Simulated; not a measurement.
# LaYIr: a trial structure relaxed, part 2 of 2

Where does this trial cell of LaYIr go when cell and atoms are let free?

DFT PBE, scalar-relativistic, plane waves, PAW. Earlier steps stand in the parts before.

### Step 4. Spin check on a coarse mesh

The input, input.yaml:

```yaml
crystal:
  lattice:
    - [4.5554194361, 0.0, 0.0]
    - [0.0, 4.5554194361, 0.0]
    - [0.0, 0.0, 5.0055918979]
  atoms:
    - { symbol: La, position: [0.5, 0.5, 0.5] }
    - { symbol: "Y", position: [0.0, 0.0, 0.5] }
    - { symbol: Ir, position: [0.0, 0.0, 0.0], spin: 1.0 }
basis:
  ecutwfc: 420
kpoints:
  mp_grid: { grid: [4, 4, 4] }
hamiltonian:
  xc: pbe
scf:
  occupations: { method: gaussian, width: 0.1 }
  lower_state_search: "off"
output:
  forces: true
  stress: true
  eigenvalues: true
  populations: true
magnetization:
  spin_polarized: true
```

Started as:

```sh
$ dft run input.yaml --threads 1 --pin off --max-ram 2048MiB --backend cpu --events-out ev --progress --plain --runs-dir out
```

Log, shortened:

```text
[...]
SCF converged after 21 iterations
Magnetization: 0.0000 μB (19.5000 up, 19.5000 down)
Absolute magnetization: 0.0000 μB (∫|ρ↑−ρ↓|, with the PAW one-centre terms)
Spin contamination: 0.0000 ħ² per cell (⟨S²⟩ above its minimum at these occupations)
Per-site moments (μB) at R_I (Å): [(8.72076696471904e-6, 1.3287317894463146), (2.925487730693045e-6, 1.032403328941875), (1.6135397400044408e-6, 1.032403328941875)]
Free energy (F): -22030.863590 eV
[...]
E sigma→0 (E₀):  -22030.851159 eV
Entropy (-TS):   -0.024862 eV (-8.287 meV/atom)
Fermi energy:    9.173740 eV
[...]
--- Forces (eV/Å), atoms counted from 1 ---
  atom   1  La     0.00000000     0.00000000     0.00000000
  atom   2  Y     -0.00000000    -0.00000000     0.00000000
  atom   3  Ir    -0.00000000     0.00000000     0.00000000
[...]
--- Stress (GPa, compression-positive) ---
        0.028029       0.000000       0.000000
        0.000000       0.028029       0.000000
        0.000000       0.000000       0.027286
  P = ⅓ Tr σ = 0.0278 GPa (0.278 kbar)
--- Band table (eV; the first three rows and the last of 36) ---
[...]
--- Löwdin populations: 3 sites ---
  site symbol       q [e]    m [muB]
     0     La     10.8484     0.0000
     1      Y     10.9301     0.0000
     2     Ir     17.0813     0.0000
  spilling = 0.003594 (of n_electrons = 39.000000)
```

Wall time 32 s (1 thread of Arm Neoverse N1, shared host); peak memory 0.43 GiB.

Per atom:

```tsv
atom	Löwdin electrons
La1	10.85
Y2	10.93
Ir3	17.08
```

The same cell is solved with trial moments on Ir. The largest site moment that stays is 0.00 μB and the cell's total 0.00 μB. The workflow keeps spin only above 0.25 μB on a site, so the next run goes without spin.

### Step 5. Final relaxation

The end of the coarse run is made exact in the group found at a tolerance of 0.06 Å and reduced to its primitive cell.

The input, input.yaml:

```yaml
crystal:
  lattice:
    - [4.5554194361, 0.0, 0.0]
    - [0.0, 4.5554194361, 0.0]
    - [0.0, 0.0, 5.0055918979]
  atoms:
    - { symbol: La, position: [0.5, 0.5, 0.5] }
    - { symbol: "Y", position: [0.0, 0.0, 0.5] }
    - { symbol: Ir, position: [0.0, 0.0, 0.0] }
basis:
  ecutwfc: 420
kpoints:
  mp_grid: { grid: [10, 10, 10] }
hamiltonian:
  xc: pbe
scf:
  occupations: { method: gaussian, width: 0.1 }
output:
  forces: true
  stress: true
  eigenvalues: true
  write_density: true
  write_potential: true
  elf: true
  volumetric_format: npy
relax:
  adjacent_minimum: "off"
  f_tol: 0.01
  max_steps: 80
  cell: { stress_tol: 0.05 }
```

Started as:

```sh
$ dft run input.yaml --threads 1 --pin off --max-ram 2048MiB --backend cpu --events-out ev --progress --plain --runs-dir out
```

Log, shortened:

```text
Warning: RAYON_NUM_THREADS=1 ignored (pool sized by the plan → 1); use --threads N
[...]
Pseudopotentials: kind: paw
Pseudopotential: La, paw, valence charge 11, recommended cutoff 420 eV (normal), La.paw
Pseudopotential: Y, paw, valence charge 11, recommended cutoff 420 eV (normal), Y.paw
Pseudopotential: Ir, paw, valence charge 17, recommended cutoff 420 eV (normal), Ir.paw
Functional definition: PBE
[...]
Crystal: 3 atoms, lattice volume = 103.875 Å³
Basis set: ecut = 420 eV, 2041 PW (Γ), exchange–correlation on 64×64×72 points (8 copies of the dense FFT grid, shifted against one another)
Bands: 24, of which v1, the nominal top of the filled ones, is band 20 counted from 1 (19 counted from 0)
Symmetry: 16 space group operations
Space group: P4/mmm (ITA 123), of the structure as read, at distance tolerance 4.7e-5 Å
k-points: 126 of 1000
[...]
  atom   2  Y     -0.00000000    -0.00000000     0.00000000
  atom   3  Ir     0.00000000     0.00000000     0.00000000
[...]
--- Stress (GPa, compression-positive) ---
        0.001180       0.000000       0.000000
        0.000000       0.001180       0.000000
        0.000000       0.000000      -0.001001
  P = ⅓ Tr σ = 0.0005 GPa (0.005 kbar)
--- Band table (eV; the first three rows and the last of 126) ---
[... band rows left out ...]
[...]
--- Relaxed structure (3 steps of the walk, 3 accepted, 1 SCFs on fresh bases) ---
  F+E_penalty+E_count = -22030.86211972 eV   max|allowed force component| = 1.118e-30 eV/Å   (the final SCF, on the basis selected at the relaxed cell)
  cell:  # Å, volume = 103.4695 Å³
    - [4.547904759538, 2.3329645651279907e-35, 0.0]
    - [2.3329645651279907e-35, 4.547904759538, 0.0]
    - [0.0, 0.0, 5.00252980125901]
  atoms:
    - { symbol: La, position: [0.5, 0.5, 0.5] }
    - { symbol: Y, position: [6.46827926032609e-37, -4.1286888895698455e-38, 0.5] }
    - { symbol: Ir, position: [-3.440574074641537e-37, 4.1286888895698455e-38, 0.0] }
```

It took 2.4 min on 1 thread of Arm Neoverse N1, shared host; peak memory 0.57 GiB.

The steps of the relaxation:

| step | E - E(step 1) (eV/cell) | largest force component (eV/Å) | pressure (GPa) | volume (Å³) |
| --- | --- | --- | --- | --- |
| 1 | 0.0000 | 0.0000 | -0.11 | 103.88 |
| 2 | -0.0001 | 0.0000 | -0.01 | 103.57 |
| 3 | -0.0002 | 0.0000 | 0.00 | 103.47 |
| 4 | -0.0001 | 0.0000 | 0.00 | 103.47 |

Step 1 is the start. Step 4 repeats the geometry before it on a plane-wave basis chosen anew for that cell, so its energy need not be comparable with the rows above.

|  | before | after | change |
| --- | --- | --- | --- |
| a (Å) | 4.555 | 4.548 | -0.2 % |
| b (Å) | 4.555 | 4.548 | -0.2 % |
| c (Å) | 5.006 | 5.003 | -0.1 % |
| volume (Å³/atom) | 34.63 | 34.49 | -0.4 % |
| shortest distance (Å) | 2.503 | 2.501 | -0.1 % |
| space group (0.01 Å) | P4/mmm | P4/mmm | same |

Forces and stress were held to the start's 16 operations: a distortion of lower symmetry was not tested.

Density in a lattice plane of the grid's cell (edges 4.55 and 5.00 Å, at 0.000 of the third edge), which holds Y and Ir.

Ten even steps from ' ' (0.04 e/Å³) to '@' (9.00 e/Å³):
```
@@@@##==..                          ..==##@@
##**==::..                          ..::==**
--::....                              ....::
....                                      ..
                                            
                                            
......                                  ....
----::..                              ..::--
--==--::..                          ..::--==
------::..                          ..::----
--==--::..                          ..::--==
----::..                              ..::--
......                                  ....
                                            
                                            
....                                      ..
--::....                              ....::
##**==::..                          ..::==**
@@@@##==..                          ..==##@@
@@@@%%++::                          ::++%%@@
```
Columns run along the first of these edges and rows up along the second, over one cell in 22 and 20 even steps from the bottom left corner. Atoms in the plane (fractional): Y at (0.00, 0.50), Ir at (1.00, 0.00).

ELF in the same plane.

Ten even steps from '0' (0.12) to '9' (0.84):
```
5676422110000011224676
7765322211000112223567
6653222221000122222356
4433333221111122333334
2221222222222222222122
3321000122333221000123
8874100123444321001478
9998510024454420015899
6799830024555420038997
3599841024565420148995
6799830024555420038997
9998510024454420015899
8874100123444321001478
3321000122333221000123
2221222222222222222122
4433333221111122333334
6653222221000122222356
7765322211000112223567
5676422110000011224676
2477532110000011235774
```
Columns run along the first of these edges and rows up along the second, over one cell in 22 and 20 even steps from the bottom left corner. Atoms in the plane (fractional): Y at (0.00, 0.50), Ir at (1.00, 0.00).

Both are smooth fields of the valence electrons: close to the nuclei they are not physical.

Maxima of ELF outside the ion cores: 0.56 between the atoms, 2.2 Å from Y.

### Step 6. Outcome

The summary covers parts 1 to 2. Changes of volume or cell count from the first structure of part 1.

| quantity | value |
| --- | --- |
| symmetry at the end (tolerance 0.05 Å) | space group P4/mmm (No. 123) |
| conventional cell | a = 4.548 Å, b = 4.548 Å, c = 5.003 Å, α = 90.00°, β = 90.00°, γ = 90.00° |
| volume | 34.49 Å³/atom |
| energy over the elements | +1.08 eV/atom |
| gap on the mesh | none (metal) |

The space group P4/mmm (No. 123) is kept, and the volume per atom grows by 47.6 % from the first guess. With a positive formation energy it can't be a ground state. No finished test with a distortion of lower symmetry is shown, so the end may be a saddle point. Spin-orbit coupling is left out for Ir, La. Other magnetic orders were not searched.
